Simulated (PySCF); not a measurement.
# Ways to converge the SCF of MgI, part 2 of 2

PySCF 2.14.0; each run moves one setting of the base script, with the edits that it forces. Earlier steps stand in the parts before.

## 6. Level shift 0.3 hartree

Run 4 changes level shift: none → 0.3 hartree.

Contents of input.py:

```python
from pyscf import gto, scf, mp

mol = gto.M(
    atom='Mg 0 0 0; I 0 0 2.354',
    basis='crenbl',
    ecp={'Mg': 'crenbl', 'I': 'crenbl'},
    charge=0,
    spin=1,
    symmetry=True,
    verbose=4,
)
mf = scf.UHF(mol)
mf.level_shift = 0.3
mf.kernel()
mp.MP2(mf).kernel()
mf.dip_moment()
print('orbital energies (hartree):', [e[max(0, n-3):n+3].round(4) for e, n in zip(mf.mo_energy, mol.nelec)])
```

Started as:

```
$ OMP_NUM_THREADS=1 python input.py
```

Standard output:

```text
[lines on the frontier levels of each cycle are left out]
PySCF version 2.14.0

[INPUT] verbose = 4
[INPUT] num. atoms = 2
[INPUT] num. electrons = 27
[INPUT] charge = 0
[INPUT] spin (= nelec alpha-beta = 2S) = 1
[INPUT] symmetry True subgroup None
[INPUT] Mole.unit = angstrom
[INPUT] Symbol           X                Y                Z      unit          X                Y                Z       unit  Magmom
[INPUT]  1 Mg     0.000000000000   0.000000000000   0.000000000000 AA    0.000000000000   0.000000000000   0.000000000000 Bohr   0.0
[INPUT]  2 I      0.000000000000   0.000000000000   2.354000000000 AA    0.000000000000   0.000000000000   4.448415297226 Bohr   0.0

nuclear repulsion = 38.2158563536109
point group symmetry = Coov
symmetry origin: [0.        0.        3.6271694]
symmetry axis x: [1. 0. 0.]
symmetry axis y: [0. 1. 0.]
symmetry axis z: [0. 0. 1.]
num. orbitals of irrep A1 = 20
num. orbitals of irrep E1x = 11
num. orbitals of irrep E1y = 11
num. orbitals of irrep E2x = 4
num. orbitals of irrep E2y = 4
number of shells = 20
number of NR pGTOs = 50
number of NR cGTOs = 50
basis = crenbl
ecp = {'Mg': 'crenbl', 'I': 'crenbl'}

******** <class 'pyscf.scf.uhf_symm.SymAdaptedUHF'> ********
method = SymAdaptedUHF
initial guess = minao
damping factor = 0
level_shift factor = 0.3
DIIS = <class 'pyscf.scf.diis.CDIIS'>
diis_start_cycle = 1
diis_space = 8
diis_damp = 0
SCF conv_tol = 1e-09
SCF conv_tol_grad = None
SCF max_cycles = 50
direct_scf = True
direct_scf_tol = 1e-13
number electrons alpha = 14  beta = 13
Freeze 0 electrons in irreps []
    27 free electrons in irreps A1 E1x E1y E2x E2y
Set gradient conv threshold to 3.16228e-05
init E= -153.035639308783

cycle= 1 E= -171.869151849318  delta_E= -18.8  |g|= 1.15  |ddm|= 14.7
cycle= 2 E= -172.175808465887  delta_E= -0.307  |g|= 0.273  |ddm|= 7.05
cycle= 3 E= -172.189809943369  delta_E= -0.014  |g|= 0.034  |ddm|= 0.514
cycle= 4 E= -172.191083911981  delta_E= -0.00127  |g|= 0.0151  |ddm|= 0.264
cycle= 5 E= -172.19153090287  delta_E= -0.000447  |g|= 0.00828  |ddm|= 0.123
cycle= 6 E= -172.191724047428  delta_E= -0.000193  |g|= 0.00459  |ddm|= 0.0691
cycle= 7 E= -172.191801901856  delta_E= -7.79e-05  |g|= 0.0025  |ddm|= 0.0415
cycle= 8 E= -172.191824903151  delta_E= -2.3e-05  |g|= 0.00143  |ddm|= 0.0178
cycle= 9 E= -172.191832259352  delta_E= -7.36e-06  |g|= 0.000753  |ddm|= 0.00885
cycle= 10 E= -172.191834108937  delta_E= -1.85e-06  |g|= 0.000371  |ddm|= 0.0052
cycle= 11 E= -172.19183452947  delta_E= -4.21e-07  |g|= 0.000173  |ddm|= 0.00295
cycle= 12 E= -172.191834617584  delta_E= -8.81e-08  |g|= 8e-05  |ddm|= 0.00128
cycle= 13 E= -172.191834635444  delta_E= -1.79e-08  |g|= 3.63e-05  |ddm|= 0.000426
cycle= 14 E= -172.191834639146  delta_E= -3.7e-09  |g|= 1.67e-05  |ddm|= 0.000199
cycle= 15 E= -172.191834639942  delta_E= -7.96e-10  |g|= 7.57e-06  |ddm|= 0.000128
Extra cycle  E= -172.191834640112  delta_E= -1.7e-10  |g|= 3.23e-06  |ddm|= 6.06e-05
converged SCF energy = -172.191834640112  <S^2> = 0.75118386  2S+1 = 2.0011835

******** <class 'pyscf.mp.ump2.UMP2'> ********
nocc = (np.int64(14), np.int64(13)), nmo = (50, 50)
E(UMP2) = -172.528345476217  E_corr = -0.336510836105135
E(SCS-UMP2) = -172.507258309318  E_corr = -0.315423669205588
E_corr(same-spin) = -0.101987693216046
E_corr(oppo-spin) = -0.234523142889089
Dipole moment(X, Y, Z, Debye):  0.00000,  0.00000, -6.57669
orbital energies (hartree): [array([-0.3474, -0.3474, -0.2682,  0.0657,  0.4741,  0.6101]), array([-0.3892, -0.3439, -0.3439, -0.0156,  0.0911,  0.4917])]
```

Wall time 1.5 s (1 thread of Intel Xeon Platinum 8259CL at 2.50GHz, shared host).

This run: E(SCF) = -172.191835 Eh (no change), 15 cycles, E(MP2) − E(SCF) = -0.33651 Eh, ⟨S²⟩ = 0.751, μ = 6.58 D (of the SCF density).

## 7. Initial guess chk

Run 5 changes initial guess: minao → chk.

Contents of input.py:

```python
from pyscf import gto, scf, mp

mol = gto.M(
    atom='Mg 0 0 0; I 0 0 2.354',
    basis='crenbl',
    ecp={'Mg': 'crenbl', 'I': 'crenbl'},
    charge=0,
    spin=1,
    symmetry=True,
    verbose=4,
)
mf = scf.UHF(mol)
mf.init_guess = 'chk'
mf.kernel()
mp.MP2(mf).kernel()
mf.dip_moment()
print('orbital energies (hartree):', [e[max(0, n-3):n+3].round(4) for e, n in zip(mf.mo_energy, mol.nelec)])
```

Started as:

```
$ OMP_NUM_THREADS=1 python input.py
```

Standard output:

```text
[lines on the frontier levels of each cycle are left out]
PySCF version 2.14.0

[INPUT] verbose = 4
[INPUT] num. atoms = 2
[INPUT] num. electrons = 27
[INPUT] charge = 0
[INPUT] spin (= nelec alpha-beta = 2S) = 1
[INPUT] symmetry True subgroup None
[INPUT] Mole.unit = angstrom
[INPUT] Symbol           X                Y                Z      unit          X                Y                Z       unit  Magmom
[INPUT]  1 Mg     0.000000000000   0.000000000000   0.000000000000 AA    0.000000000000   0.000000000000   0.000000000000 Bohr   0.0
[INPUT]  2 I      0.000000000000   0.000000000000   2.354000000000 AA    0.000000000000   0.000000000000   4.448415297226 Bohr   0.0

nuclear repulsion = 38.2158563536109
point group symmetry = Coov
symmetry origin: [0.        0.        3.6271694]
symmetry axis x: [1. 0. 0.]
symmetry axis y: [0. 1. 0.]
symmetry axis z: [0. 0. 1.]
num. orbitals of irrep A1 = 20
num. orbitals of irrep E1x = 11
num. orbitals of irrep E1y = 11
num. orbitals of irrep E2x = 4
num. orbitals of irrep E2y = 4
number of shells = 20
number of NR pGTOs = 50
number of NR cGTOs = 50
basis = crenbl
ecp = {'Mg': 'crenbl', 'I': 'crenbl'}

******** <class 'pyscf.scf.uhf_symm.SymAdaptedUHF'> ********
method = SymAdaptedUHF
initial guess = chk
damping factor = 0
level_shift factor = 0
DIIS = <class 'pyscf.scf.diis.CDIIS'>
diis_start_cycle = 1
diis_space = 8
diis_damp = 0
SCF conv_tol = 1e-09
SCF conv_tol_grad = None
SCF max_cycles = 50
direct_scf = True
direct_scf_tol = 1e-13
number electrons alpha = 14  beta = 13
Freeze 0 electrons in irreps []
    27 free electrons in irreps A1 E1x E1y E2x E2y
Set gradient conv threshold to 3.16228e-05

init E= -153.035639308783

cycle= 1 E= -171.733902448881  delta_E= -18.7  |g|=  1.3  |ddm|= 13.3
cycle= 2 E= -172.132580620486  delta_E= -0.399  |g|= 0.492  |ddm|= 10.3
cycle= 3 E= -172.19139103122  delta_E= -0.0588  |g|= 0.0184  |ddm|= 2.22
cycle= 4 E= -172.191773016416  delta_E= -0.000382  |g|= 0.00485  |ddm|= 0.161
cycle= 5 E= -172.191826104123  delta_E= -5.31e-05  |g|= 0.00152  |ddm|= 0.0558
cycle= 6 E= -172.191832760991  delta_E= -6.66e-06  |g|= 0.00072  |ddm|= 0.0145
cycle= 7 E= -172.191834483228  delta_E= -1.72e-06  |g|= 0.000233  |ddm|= 0.00839
cycle= 8 E= -172.191834638  delta_E= -1.55e-07  |g|= 3.84e-05  |ddm|= 0.00309
cycle= 9 E= -172.191834639995  delta_E= -1.99e-09  |g|= 1.06e-05  |ddm|= 0.000665
cycle= 10 E= -172.191834640131  delta_E= -1.36e-10  |g|= 3.46e-06  |ddm|= 0.000209
Extra cycle  E= -172.191834640144  delta_E= -1.36e-11  |g|= 1.71e-06  |ddm|= 4.88e-05
converged SCF energy = -172.191834640144  <S^2> = 0.75118369  2S+1 = 2.0011833

******** <class 'pyscf.mp.ump2.UMP2'> ********
nocc = (np.int64(14), np.int64(13)), nmo = (50, 50)
E(UMP2) = -172.528345333567  E_corr = -0.336510693423241
E(SCS-UMP2) = -172.507258165311  E_corr = -0.31542352516646
E_corr(same-spin) = -0.101987661855494
E_corr(oppo-spin) = -0.234523031567746
Dipole moment(X, Y, Z, Debye):  0.00000,  0.00000, -6.57678
orbital energies (hartree): [array([-0.3474, -0.3474, -0.2682,  0.0657,  0.4741,  0.6101]), array([-0.3892, -0.3439, -0.3439, -0.0156,  0.0911,  0.4917])]
```

It took 1.3 s on 1 thread of Intel Xeon Platinum 8259CL at 2.50GHz, shared host.

Outcome: E(SCF) = -172.191835 Eh (no change), 10 cycles, E(MP2) − E(SCF) = -0.33651 Eh, ⟨S²⟩ = 0.751, μ = 6.58 D (of the SCF density).

## 8. Point-group symmetry off

Run 6 changes point-group symmetry: on → off.

Contents of input.py:

```python
from pyscf import gto, scf, mp

mol = gto.M(
    atom='Mg 0 0 0; I 0 0 2.354',
    basis='crenbl',
    ecp={'Mg': 'crenbl', 'I': 'crenbl'},
    charge=0,
    spin=1,
    verbose=4,
)
mf = scf.UHF(mol)
mf.kernel()
mp.MP2(mf).kernel()
mf.dip_moment()
print('orbital energies (hartree):', [e[max(0, n-3):n+3].round(4) for e, n in zip(mf.mo_energy, mol.nelec)])
```

Started as:

```
$ OMP_NUM_THREADS=1 python input.py
```

Standard output:

```text
PySCF version 2.14.0

[INPUT] verbose = 4
[INPUT] num. atoms = 2
[INPUT] num. electrons = 27
[INPUT] charge = 0
[INPUT] spin (= nelec alpha-beta = 2S) = 1
[INPUT] symmetry False subgroup None
[INPUT] Mole.unit = angstrom
[INPUT] Symbol           X                Y                Z      unit          X                Y                Z       unit  Magmom
[INPUT]  1 Mg     0.000000000000   0.000000000000   0.000000000000 AA    0.000000000000   0.000000000000   0.000000000000 Bohr   0.0
[INPUT]  2 I      0.000000000000   0.000000000000   2.354000000000 AA    0.000000000000   0.000000000000   4.448415297226 Bohr   0.0

nuclear repulsion = 38.2158563536109
number of shells = 20
number of NR pGTOs = 50
number of NR cGTOs = 50
basis = crenbl
ecp = {'Mg': 'crenbl', 'I': 'crenbl'}

******** <class 'pyscf.scf.uhf.UHF'> ********
method = UHF
initial guess = minao
damping factor = 0
level_shift factor = 0
DIIS = <class 'pyscf.scf.diis.CDIIS'>
diis_start_cycle = 1
diis_space = 8
diis_damp = 0
SCF conv_tol = 1e-09
SCF conv_tol_grad = None
SCF max_cycles = 50
direct_scf = True
direct_scf_tol = 1e-13
number electrons alpha = 14  beta = 13
Set gradient conv threshold to 3.16228e-05
init E= -153.035639308783
[... the frontier-level lines of each cycle are left out ...]

cycle= 1 E= -171.733902448881  delta_E= -18.7  |g|=  1.3  |ddm|= 13.3
cycle= 2 E= -172.132580620486  delta_E= -0.399  |g|= 0.492  |ddm|= 10.3
cycle= 3 E= -172.19139103122  delta_E= -0.0588  |g|= 0.0184  |ddm|= 2.22
cycle= 4 E= -172.191773016415  delta_E= -0.000382  |g|= 0.00485  |ddm|= 0.161
cycle= 5 E= -172.191826104123  delta_E= -5.31e-05  |g|= 0.00152  |ddm|= 0.0558
cycle= 6 E= -172.191832760991  delta_E= -6.66e-06  |g|= 0.00072  |ddm|= 0.0145
cycle= 7 E= -172.191834483228  delta_E= -1.72e-06  |g|= 0.000233  |ddm|= 0.00839
cycle= 8 E= -172.191834638  delta_E= -1.55e-07  |g|= 3.84e-05  |ddm|= 0.00309
cycle= 9 E= -172.191834639995  delta_E= -1.99e-09  |g|= 1.06e-05  |ddm|= 0.000665
cycle= 10 E= -172.19183464013  delta_E= -1.36e-10  |g|= 3.46e-06  |ddm|= 0.000209
Extra cycle  E= -172.191834640144  delta_E= -1.39e-11  |g|= 1.71e-06  |ddm|= 4.88e-05
converged SCF energy = -172.191834640144  <S^2> = 0.75118369  2S+1 = 2.0011833

******** <class 'pyscf.mp.ump2.UMP2'> ********
nocc = (np.int64(14), np.int64(13)), nmo = (50, 50)
E(UMP2) = -172.528345333567  E_corr = -0.33651069342324
E(SCS-UMP2) = -172.507258165311  E_corr = -0.31542352516646
E_corr(same-spin) = -0.101987661855494
E_corr(oppo-spin) = -0.234523031567746
Dipole moment(X, Y, Z, Debye):  0.00000, -0.00000, -6.57678
orbital energies (hartree): [array([-0.3474, -0.3474, -0.2682,  0.0657,  0.4741,  0.6101]), array([-0.3892, -0.3439, -0.3439, -0.0156,  0.0911,  0.4917])]
```

Wall time 1.3 s (1 thread of Intel Xeon Platinum 8259CL at 2.50GHz, shared host).

Outcome: E(SCF) = -172.191835 Eh (no change), 10 cycles, E(MP2) − E(SCF) = -0.33651 Eh, ⟨S²⟩ = 0.751, μ = 6.58 D (of the SCF density).

## 9. Side by side

The summary covers parts 1 to 2.

| run | E(SCF) (hartree) | from base (eV) | cycles | gap, α spin (eV) | SCF dipole (D) | after the SCF |
| --- | --- | --- | --- | --- | --- | --- |
| base | -172.191835 | 0 | 10 | 9.09 | 6.58 | MP2 correlation -9.157 eV |
| initial guess 1e | -172.191835 | 0.0000 | 12 | 9.09 | 6.58 | MP2 correlation -9.157 eV |
| DIIS space 4 | -172.191835 | 0.0000 | 10 | 9.09 | 6.58 | MP2 correlation -9.157 eV |
| DIIS space 12 | -172.191835 | 0.0000 | 10 | 9.09 | 6.58 | MP2 correlation -9.157 eV |
| level shift 0.3 hartree | -172.191835 | 0.0000 | 15 | 9.09 | 6.58 | MP2 correlation -9.157 eV |
| initial guess chk | -172.191835 | 0.0000 | 10 | 9.09 | 6.58 | MP2 correlation -9.157 eV |
| point-group symmetry off | -172.191835 | 0.0000 | 10 | 9.09 | 6.58 | MP2 correlation -9.157 eV |

Wall time on 1 thread of Intel Xeon Platinum 8259CL at 2.50GHz, shared host, start-up included: base 1.5 s; initial guess 1e 1.5 s; DIIS space 4 1.6 s; DIIS space 12 1.4 s; level shift 0.3 hartree 1.5 s; initial guess chk 1.3 s; point-group symmetry off 1.3 s.

Distance from each run's final energy (log10 hartree) by cycle:

| run | cycle 1 | cycle 2 | cycle 3 | cycle 5 | cycle 8 | cycle 12 |
| --- | --- | --- | --- | --- | --- | --- |
| base | -0.3 | -1.2 | -3.4 | -5.1 | -8.7 | done |
| initial guess 1e | 1.3 | 0.8 | -0.7 | -3.5 | -5.9 | -11.0 |
| DIIS space 4 | -0.3 | -1.2 | -3.4 | -5.1 | -8.4 | done |
| DIIS space 12 | -0.3 | -1.2 | -3.4 | -5.1 | -8.7 | done |
| level shift 0.3 hartree | -0.5 | -1.8 | -2.7 | -3.5 | -5.0 | -7.6 |
| initial guess chk | -0.3 | -1.2 | -3.4 | -5.1 | -8.7 | done |
| point-group symmetry off | -0.3 | -1.2 | -3.4 | -5.1 | -8.7 | done |

What this shows: No change of the SCF energy comes from initial guess 1e or DIIS space 4 or DIIS space 12 or level shift 0.3 hartree or initial guess chk or point-group symmetry off. PySCF falls back to minao for a guess that it doesn't know or can't read, so that run repeats the base. The base needs 10 cycles and the run with level shift 0.3 hartree needs 15. 
